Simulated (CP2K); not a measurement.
# GeH2 (SMILES [GeH2]) at HF-D4/pc-2 (ngrids 5, ri exchange RHO)

Aim: the vertical ionisation energy of GeH2 at HF-D4/pc-2 (ngrids 5, ri exchange RHO), from 2 runs. 

Program for the calculation: CP2K 2026.2.

5 further runs of the same task are left out: 4 that didn't finish, 1 set aside as unsound or not needed.

### 1 The molecule

GeH2: 3 atoms, total charge 0, spin state singlet. SMILES: `[GeH2]`. Geometry: relaxed at PBE0-D4/def2-TZVP.

Bond lengths: Ge1–H2 1.595 Å, Ge1–H3 1.594 Å. Angles: H2–Ge1–H3 90.6°.

### 2 Energy and gradient at HF-D4/pc-2 (ngrids 5, ri exchange RHO)

molecule.xyz

```xyz
3

Ge    -0.570100     0.405100    -0.263700
H      0.783000     0.743600     0.509000
H     -0.212900    -1.148700    -0.245300
```

job.inp

```
&GLOBAL
  PROJECT job
  RUN_TYPE ENERGY_FORCE
  PRINT_LEVEL MEDIUM
&END

&FORCE_EVAL
  METHOD QS
  &DFT
    BASIS_SET_FILE_NAME EMSL_BASIS_SETS
    POTENTIAL_FILE_NAME POTENTIAL
    AUTO_BASIS RI_HFX MEDIUM
    CHARGE 0
    MULTIPLICITY 1
    &QS
      METHOD GAPW
      EPS_DEFAULT 1.0E-10
    &END
    &MGRID
      CUTOFF 250
      REL_CUTOFF 50
      NGRIDS 5
    &END
    &POISSON
      PERIODIC NONE
      POISSON_SOLVER WAVELET
    &END
    &SCF
      SCF_GUESS ATOMIC
      EPS_SCF 5.0E-07
      MAX_SCF 40
      &OT ON
        MINIMIZER DIIS
        PRECONDITIONER FULL_ALL
      &END
      &OUTER_SCF
        EPS_SCF 5.0E-07
        MAX_SCF 5
      &END
    &END
    &XC
      &XC_FUNCTIONAL NONE
      &END
      &HF
        FRACTION 1
        &SCREENING
          EPS_SCHWARZ 1.0E-09
          SCREEN_ON_INITIAL_P F
        &END
        &INTERACTION_POTENTIAL
          POTENTIAL_TYPE COULOMB
        &END
        &MEMORY
          MAX_MEMORY 1050
        &END
        &RI
          RI_FLAVOR RHO
        &END
      &END
      &VDW_POTENTIAL
        POTENTIAL_TYPE PAIR_POTENTIAL
        &PAIR_POTENTIAL
          TYPE DFTD4
          REFERENCE_FUNCTIONAL HF
        &END
      &END
    &END
    &PRINT
      &MOMENTS
        PERIODIC F
        REFERENCE COM
        MAX_MOMENT 1
      &END
      &MO_CUBES
        NLUMO 1
        NHOMO -1
        WRITE_CUBE F
      &END
      &HIRSHFELD OFF
      &END
    &END
  &END
  &SUBSYS
    &CELL
      ABC [angstrom] 8.9 8.9 8.9
      PERIODIC NONE
    &END
    &TOPOLOGY
      COORD_FILE_NAME molecule.xyz
      COORD_FILE_FORMAT XYZ
      &CENTER_COORDINATES
      &END
    &END
    &KIND Ge
      BASIS_SET pc-2
      POTENTIAL ALL
    &END
    &KIND H
      BASIS_SET pc-2
      POTENTIAL ALL
    &END
  &END
  &PRINT
    &FORCES ON
    &END
  &END
&END
```

The run is started by

```bash
OMP_NUM_THREADS=1 cp2k.psmp job.inp > job.out
```

What it wrote:

```text
CP2K| version string:                                       CP2K version 2026.2
[...]
 GLOBAL| Method name                                                        CP2K
[...]
 GLOBAL| Run type                                                   ENERGY_FORCE
[...]
 DFT| Spin restricted Kohn-Sham (RKS) calculation                            RKS
 DFT| Multiplicity                                                             1
[...]
 DFT| Charge                                                                   0
[...]
 QS| Method:                                                                GAPW
[...]
 QS| Density cutoff [a.u.]:                                                125.0
[...]
 QS| Relative density cutoff [a.u.]:                                        25.0
[...]
                             - Atoms:                                          3
[...]
                             - Spherical basis functions:                     71
[...]
 Number of electrons:                                                         34
[...]
     1 OT DIIS     0.15E+00    1.2     0.50978115     -2042.3503161080 -2.04E+03
[...]
     8 OT DIIS     0.15E+00    0.5     0.00000025     -2076.4901186041  4.85E-09
  *** SCF run converged in     8 steps ***
[...]
  Overlap energy of the core charge distribution:               0.00000355155420
  Self energy of the core charge distribution:               -537.75625676301888
  Core Hamiltonian energy:                                  -1704.96514240427814
  Hartree energy:                                             106.57256974375993
  Exchange-correlation energy:                                  0.00000000000000
  Hartree-Fock Exchange energy:                               -78.19454518494666
  Dispersion energy:                                           -0.00351370861880
[...]
                     Mulliken Population Analysis
 #  Atom  Element  Kind  Atomic population                           Net charge
       1     Ge       1         31.756538                              0.243462
       2     H        2          1.121737                             -0.121737
       3     H        2          1.121725                             -0.121725
 # Total charge                             34.000000                  0.000000
[...]
  Dipole moment [Debye]
    X= -0.6253427E-01 Y=  0.4416134E-01 Z= -0.2908970E-01  Total=      0.0818961
[...]
 HOMO - LUMO gap [eV] :    9.203430
[...]
 ENERGY| Total FORCE_EVAL ( QS ) energy [hartree]          -2076.490118600576807
 FORCES| Atomic forces [hartree/bohr]
 FORCES|   Atom     x               y               z               |f|
 FORCES|      1  6.66502192E-03 -3.82540419E-03  3.18444579E-03   8.31846917E-03
 FORCES|      2 -3.40371388E-03  1.54341474E-03 -1.67289439E-03   4.09462732E-03
 FORCES|      3 -2.72984891E-03  2.79181846E-03 -1.16315144E-03   4.07421730E-03
 FORCES| Sum     5.31459130E-04  5.09829005E-04  3.48399952E-04
 FORCES| Total atomic force                                       8.14712801E-04
[...]
```

Run time: 29 s. Hardware: 1 thread of Arm Neoverse V1, shared host; peak memory 0.88 GiB.

### 3 The doublet cation at the same level

molecule.xyz is that of step 2.

mol.inp

```
&GLOBAL
   PROJECT_NAME mol
   RUN_TYPE ENERGY_FORCE
   PRINT_LEVEL MEDIUM
&END

&FORCE_EVAL
   METHOD Quickstep
   &DFT
      BASIS_SET_FILE_NAME EMSL_BASIS_SETS
      POTENTIAL_FILE_NAME POTENTIAL
      AUTO_BASIS RI_HFX MEDIUM
      CHARGE 1
      MULTIPLICITY 2
      UKS T
      &QS
         METHOD GAPW
         EPS_DEFAULT 1.0E-10
      &END
      &MGRID
         CUTOFF 250
         REL_CUTOFF 50
         NGRIDS 5
      &END
      &POISSON
         PERIODIC NONE
         POISSON_SOLVER WAVELET
      &END
      &SCF
         SCF_GUESS ATOMIC
         EPS_SCF 5.0E-07
         MAX_SCF 60
         ADDED_MOS 3
         &DIAGONALIZATION
            ALGORITHM STANDARD
         &END
         &MIXING
            METHOD DIRECT_P_MIXING
            ALPHA 0.4
         &END
      &END
      &XC
         &XC_FUNCTIONAL NONE
         &END
         &HF
            FRACTION 1
            &SCREENING
               EPS_SCHWARZ 1.0E-09
            &END
            &MEMORY
               MAX_MEMORY 1050
            &END
            &RI
               RI_FLAVOR RHO
            &END
         &END
         &VDW_POTENTIAL
            POTENTIAL_TYPE PAIR_POTENTIAL
            &PAIR_POTENTIAL
               TYPE DFTD4
               REFERENCE_FUNCTIONAL HF
            &END
         &END
      &END
      &PRINT
         &MOMENTS
            PERIODIC F
            REFERENCE COM
            MAX_MOMENT 1
         &END
         &MO ON
            ENERGIES T
            OCCUPATION_NUMBERS T
            NDIGITS 6
            &EACH
               QS_SCF 0
            &END
            ADD_LAST NUMERIC
         &END
         &HIRSHFELD OFF
         &END
      &END
   &END
   &SUBSYS
      &CELL
         ABC 8.9 8.9 8.9
         PERIODIC NONE
      &END
      &TOPOLOGY
         COORD_FILE_NAME molecule.xyz
         COORD_FILE_FORMAT XYZ
         &CENTER_COORDINATES
         &END
      &END
      &KIND Ge
         BASIS_SET pc-2
         POTENTIAL ALL
      &END
      &KIND H
         BASIS_SET pc-2
         POTENTIAL ALL
      &END
   &END
   &PRINT
      &FORCES ON
      &END
   &END
&END
```

The run is started by

```bash
OMP_NUM_THREADS=1 cp2k.psmp -i mol.inp -o mol.out
```

What it wrote:

```text
CP2K| version string:                                       CP2K version 2026.2
[...]
 GLOBAL| Method name                                                        CP2K
[...]
 GLOBAL| Run type                                                   ENERGY_FORCE
[...]
 DFT| Spin unrestricted (spin-polarized) Kohn-Sham calculation               UKS
 DFT| Multiplicity                                                             2
[...]
 DFT| Charge                                                                   1
[...]
 QS| Method:                                                                GAPW
[...]
 QS| Density cutoff [a.u.]:                                                125.0
[...]
 QS| Relative density cutoff [a.u.]:                                        25.0
[...]
                             - Atoms:                                          3
[...]
                             - Spherical basis functions:                     71
[...]
 Number of electrons:                                                         17
[...]
     1 P_Mix/Diag. 0.40E+00    1.4     1.38829715     -2038.6676374186 -2.04E+03
[...]
    17 DIIS/Diag.  0.15E-06    0.7     0.00000016     -2076.1782323904  5.98E-10
  *** SCF run converged in    17 steps ***
[...]
  Overlap energy of the core charge distribution:               0.00000355155420
  Self energy of the core charge distribution:               -537.75625676301888
  Core Hamiltonian energy:                                  -1705.20536286083438
  Hartree energy:                                             106.86583384640008
  Exchange-correlation energy:                                  0.00000000000000
  Hartree-Fock Exchange energy:                               -77.97299595833671
  Dispersion energy:                                           -0.00205830477972
[...]
  Ideal and single determinant S**2 :                    0.750000       0.766692
[...]
                     Mulliken Population Analysis
 #  Atom  Element  Kind  Atomic population (alpha,beta) Net charge  Spin moment
       1     Ge       1        15.905590    15.265446     0.828965     0.640144
       2     H        2         0.547213     0.367254     0.085533     0.179959
       3     H        2         0.547197     0.367300     0.085502     0.179897
 # Total charge and spin       17.000000    16.000000     1.000000     1.000000
[...]
  Dipole moment [Debye]
    X= -0.9165130E-01 Y=  0.6508455E-01 Z= -0.4239898E-01  Total=      0.1201401
  MEMORY_INFO| Memory for 3-center HFX derivatives (compressed):       51.64 MiB
[...]
 ENERGY| Total FORCE_EVAL ( QS ) energy [hartree]          -2076.178232390495850
 FORCES| Atomic forces [hartree/bohr]
 FORCES|   Atom     x               y               z               |f|
 FORCES|      1  4.15589624E-02 -2.86224502E-02  1.93239277E-02   5.40352310E-02
 FORCES|      2 -1.69470967E-02  2.13564432E-02 -6.78698886E-03   2.80956397E-02
 FORCES|      3 -2.40799860E-02  7.77456969E-03 -1.21890833E-02   2.80867123E-02
 FORCES| Sum     5.31879704E-04  5.08562638E-04  3.47855540E-04
 FORCES| Total atomic force                                       8.13962808E-04
[...]
```

It took 19 s on 1 thread of Arm Neoverse V1, shared host; peak memory 0.91 GiB.

### 4 Outcome

At HF-D4/pc-2 (ngrids 5, ri exchange RHO):

| quantity | value |
| --- | --- |
| singlet GeH2: total energy | -2076.49012 Eh |
| singlet GeH2: dipole moment | 0.08 D |
| singlet GeH2: HOMO energy | -9.19 eV |
| singlet GeH2: LUMO energy | 0.01 eV |
| singlet GeH2: HOMO–LUMO gap | 9.20 eV |
| singlet GeH2: dispersion energy | -9.23 kJ/mol |
| singlet GeH2: largest force on an atom | 0.428 eV/Å |
| doublet cation: total energy | -2076.17823 Eh |
| doublet cation: HOMO energy (highest over α and β) | -18.52 eV |
| doublet cation: LUMO energy (lowest over α and β) | -7.80 eV |
| doublet cation: dispersion energy | -5.40 kJ/mol |
| doublet cation: ⟨S²⟩ | 0.767 |
| doublet cation: largest force on an atom | 2.779 eV/Å |
| vertical ionisation energy (to the doublet cation) | 8.487 eV |

In words: Removing an electron at fixed nuclei costs 8.49 eV (196 kcal/mol). The largest force (singlet GeH2) is 0.43 eV/Å: the shape isn't a stationary point for this species at this level. −ε(HOMO) before ionisation, 9.19 eV, is 0.70 eV above this ionisation energy.
